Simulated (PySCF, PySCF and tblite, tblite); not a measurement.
# C9H9FO: conformers and averaged spectra, part 4 of 4

PySCF and tblite. Atoms count from 0. The steps go on from the part before.

### Step 14. Shieldings, conformer 3: PBE0/6-31G*

The job: settings as JSON, then the geometry in Å.

```
{"job": {"xc": "PBE0", "basis": "6-31G*", "scf": {"max_cycle": 75}, "kind": "nmr", "pop": false}, "charge": -2, "multiplicity": 1}
C     -1.557231     2.249151     0.105775
C     -0.296248     1.849100     0.024124
C      0.183075     0.469522     0.110257
C      1.362274     0.246308     0.842674
O      1.963540     1.322197     1.422069
C      1.883481    -1.030830     0.980374
C      1.247500    -2.105017     0.385339
C      0.098456    -1.901366    -0.352828
C     -0.434254    -0.626160    -0.499538
C     -1.652681    -0.456392    -1.364868
F     -1.663978    -1.380482    -2.385137
H     -1.815457     3.293357     0.055369
H     -2.374257     1.565012     0.259029
H      0.493441     2.585389    -0.053194
H      2.758336     1.035492     1.887930
H      2.789853    -1.178986     1.552969
H      1.653803    -3.098790     0.494403
H     -0.388104    -2.733543    -0.837314
H     -2.576249    -0.625474    -0.797030
H     -1.680448     0.532191    -1.833440
```

The program printed:

```text
final grid: 172032 points
cycle   1  E = -522.2115241911  dE =  2.438e+00  |g| = 1.073e+00  |ddm| = 4.871e+00
cycle   2  E = -521.4027488646  dE =  8.088e-01  |g| = 1.666e+00  |ddm| = 9.725e+00
cycle   3  E = -522.3556229316  dE = -9.529e-01  |g| = 7.377e-01  |ddm| = 9.567e+00
cycle   4  E = -522.4988300059  dE = -1.432e-01  |g| = 1.926e-01  |ddm| = 1.099e+00
cycle   5  E = -522.5055432784  dE = -6.713e-03  |g| = 1.481e-01  |ddm| = 4.517e-01
cycle   6  E = -522.5106012774  dE = -5.058e-03  |g| = 1.005e-01  |ddm| = 4.621e-01
cycle   7  E = -522.5135339977  dE = -2.933e-03  |g| = 2.335e-02  |ddm| = 2.312e-01
cycle   8  E = -522.5136783137  dE = -1.443e-04  |g| = 9.742e-03  |ddm| = 7.005e-02
cycle   9  E = -522.5137079954  dE = -2.968e-05  |g| = 4.427e-03  |ddm| = 4.168e-02
cycle  10  E = -522.5137143706  dE = -6.375e-06  |g| = 2.345e-03  |ddm| = 1.917e-02
cycle  11  E = -522.5137177358  dE = -3.365e-06  |g| = 1.032e-03  |ddm| = 1.770e-02
cycle  12  E = -522.5137184089  dE = -6.731e-07  |g| = 5.888e-04  |ddm| = 8.718e-03
cycle  13  E = -522.5137187862  dE = -3.773e-07  |g| = 2.304e-04  |ddm| = 1.311e-02
cycle  14  E = -522.5137187923  dE = -6.107e-09  |g| = 8.012e-05  |ddm| = 1.402e-03
cycle  15  E = -522.5137187971  dE = -4.777e-09  |g| = 5.439e-05  |ddm| = 1.534e-03
cycle  16  E = -522.5137187979  dE = -8.085e-10  |g| = 1.504e-05  |ddm| = 1.552e-04
converged SCF energy = -522.5137187979

GIAO shielding tensors (ppm)
atom      isotropic    diamagn.    paramagn.     s11        s22        s33       span
  0 C      160.005     255.779     -95.774     77.670    175.797    226.549    148.879
  1 C      109.033     252.676    -143.643     32.874    114.407    179.818    146.945
  2 C       68.642     248.592    -179.950    -26.450     87.053    145.322    171.771
  3 C       14.323     252.531    -238.208   -191.766    -11.566    246.302    438.068
  4 O      248.465     388.053    -139.588    -42.299    280.987    506.705    549.004
  5 C       95.711     257.796    -162.085      3.652     91.926    191.554    187.903
  6 C      121.053     252.469    -131.416     46.495    118.513    198.150    151.655
  7 C       51.208     255.714    -204.506    -30.823     67.368    117.079    147.902
  8 C       65.474     248.642    -183.168    -99.364     95.965    199.819    299.183
  9 C      106.249     250.637    -144.388     37.982    101.419    179.348    141.366
 10 F      497.875     472.940      24.935    367.821    457.437    668.367    300.545
 11 H       37.228      32.869       4.359     29.414     32.235     50.036     20.622
 12 H       25.702      35.524      -9.823     12.759     30.041     34.305     21.546
 13 H       35.335      32.807       2.528     27.098     32.290     46.617     19.519
 14 H       35.832      29.582       6.251     14.894     38.812     53.791     38.896
 15 H       37.268      32.640       4.628     27.182     30.144     54.477     27.295
 16 H       41.160      31.798       9.362     30.468     36.173     56.840     26.372
 17 H       37.188      32.022       5.166     26.257     29.054     56.254     29.997
 18 H       33.979      31.081       2.897     21.224     25.903     54.809     33.585
 19 H       29.693      31.869      -2.176     22.971     28.883     37.226     14.256
```

Wall time 38 s (1 thread of Arm Neoverse V1, shared host).

In short: HOMO 8.38 eV, LUMO 10.02 eV.

The input is unsound on purpose (wrong charge), so these values are not to be used.

### Step 15. Boltzmann average: properties at PBE0/6-31G* (faulty)

The job: settings as JSON, then the geometry in Å.

```
{"job": {"study": "conf", "smiles": "C=Cc1c(O)cccc1CF", "search": {"seed": 4715, "n_embed": 150, "ff_keep": 22, "window": 3.0, "nmax": 10, "temps": [220, 260, 298.15, 340, 380], "t_ref": 298.15, "order": 0.001}, "level": {"nmr": {"xc": "PBE0", "basis": "6-31G*", "scf": {"max_cycle": 75}}, "alter": {"charge": -2}, "change": "wrong charge", "top": 3}, "kind": "conf"}, "charge": -2, "multiplicity": 1}
C     -0.217897    -2.681655     0.579791
C      0.345039    -1.503107     0.815311
C     -0.113242    -0.228829     0.242379
C     -1.463681     0.144652     0.303780
O     -2.405143    -0.629891     0.895875
C     -1.877898     1.360820    -0.230572
C     -0.964947     2.206853    -0.824418
C      0.373364     1.855270    -0.879918
C      0.801766     0.649278    -0.349200
C      2.255832     0.272479    -0.430814
F      2.842710     0.267797     0.819700
H      0.159450    -3.585021     1.028864
H     -1.042502    -2.803389    -0.105934
H      1.207848    -1.439046     1.465659
H     -1.983998    -1.414938     1.276340
H     -2.923254     1.616529    -0.164204
H     -1.294209     3.146604    -1.240077
H      1.088492     2.520766    -1.339364
H      2.388864    -0.737899    -0.834929
H      2.818260     0.993406    -1.031308
```

The program printed:

```text
conformer  sym    E(xTB)   E(DFT)   G(298.15 K)  weight  dipole/D
    1     C1      0.000    6.837    6.658   0.0000    3.224
    2     C1      0.034    0.000    0.000   1.0000    1.976
    3     C1      0.818   20.376   20.319   0.0000    2.529

mean shielding (ppm) by class
class atoms           220 K      260 K   298.15 K      340 K      380 K
  0 C  0            152.165    152.165    152.165    152.166    152.167
  1 C  1             120.91     120.91     120.91    120.909    120.908
  2 C  2             96.859     96.859     96.859     96.859     96.858
  3 C  3             36.605     36.605     36.605     36.605     36.605
  4 O  4            249.718    249.718    249.718    249.718    249.718
  5 C  5            115.259    115.259    115.259    115.259    115.258
  6 C  6            114.593    114.593    114.593    114.593    114.594
  7 C  7             67.846     67.846     67.846     67.846     67.847
  8 C  8             94.294     94.294     94.294     94.294     94.294
  9 C  9            125.105    125.105    125.105    125.105    125.104
 10 F  10           349.126    349.126    349.127     349.13    349.138
 11 H  11            32.743     32.743     32.743     32.743     32.743
 12 H  12             30.55      30.55      30.55      30.55      30.55
 13 H  13             30.79      30.79      30.79      30.79     30.791
 14 H  14            28.906     28.906     28.906     28.906     28.906
 15 H  15            33.166     33.166     33.166     33.166     33.166
 16 H  16            33.089     33.089     33.089     33.089     33.089
 17 H  17            29.978     29.978     29.978     29.978     29.978
 18 H  18,19         30.574     30.574     30.574     30.574     30.574
```

Wall time 1.8 min (1 thread of Arm Neoverse V1, shared host). This counts the runs that the step sums up.

The input of this level is altered on purpose: wrong charge. Its averages are a test of that setting.

Against the first level, at 298 K (shifts, ppm; largest changes first):

```
atoms  PBE0/6-31G*  PBE0/6-31G* (faulty)  change
  F10       -235.9                -156.6   +79.3
   C0        113.9                  44.2   -69.6
   C1        129.3                  75.5   -53.8
   C6        123.5                  81.8   -41.7
   C5        110.3                  81.1   -29.2
   C8        130.1                 102.1   -28.0
   O4         94.7                  76.2   -18.4
   C2        116.5                  99.5   -17.0
   C7        113.2                 128.5   +15.3
   C3        146.6                 159.8   +13.2
```

Weights: from PBE0/6-31G* energies 1: 43 %, 2: 53 %, 3: 1 %, 4: 1 %, 5: 2 %, 6: 0 %; from PBE0/6-31G* energies 1: 0 %, 2: 100 %, 3: 0 % (with a dispersion term where the level has one and the same thermal terms, so they don't follow from the SCF energies alone). Times: 3.1 min and 1.8 min.

### Step 16. Outcome

What follows sums up all 4 parts.

| quantity | value |
| --- | --- |
| conformers | 6; the first in weight is no. 2 (C1), 53 % at 298 K |
| root-mean-square dipole | 1.76 D |
| averaged ¹³C shifts (PBE0/6-31G*) | 146.6, 130.1, 129.3, 123.5, 116.5, 113.9, 113.2, 110.3, 82.2 ppm |
| averaged ¹H shifts (PBE0/6-31G*) | 7.38, 7.11, 6.97, 6.96, 5.73, 5.64, 5.61, 5.43 ppm |
| averaged ¹⁹F shifts (PBE0/6-31G*) | -235.9 ppm |

Conformer 2 leads with 53 % at 298 K, and its share goes from 58 % at 220 K to 49 % at 380 K. xTB puts no. 1 lowest, DFT no. 2. Among conformers over 5 %, H13 differs by 0.82 ppm, while the average moves by 0.04 ppm from 220 to 380 K. Protons on O, N, S or Se exchange and bind to solvent, so their values hold for the lone molecule only. The level with a deliberate fault (wrong charge) differs from the sound values by up to 79.3 ppm.
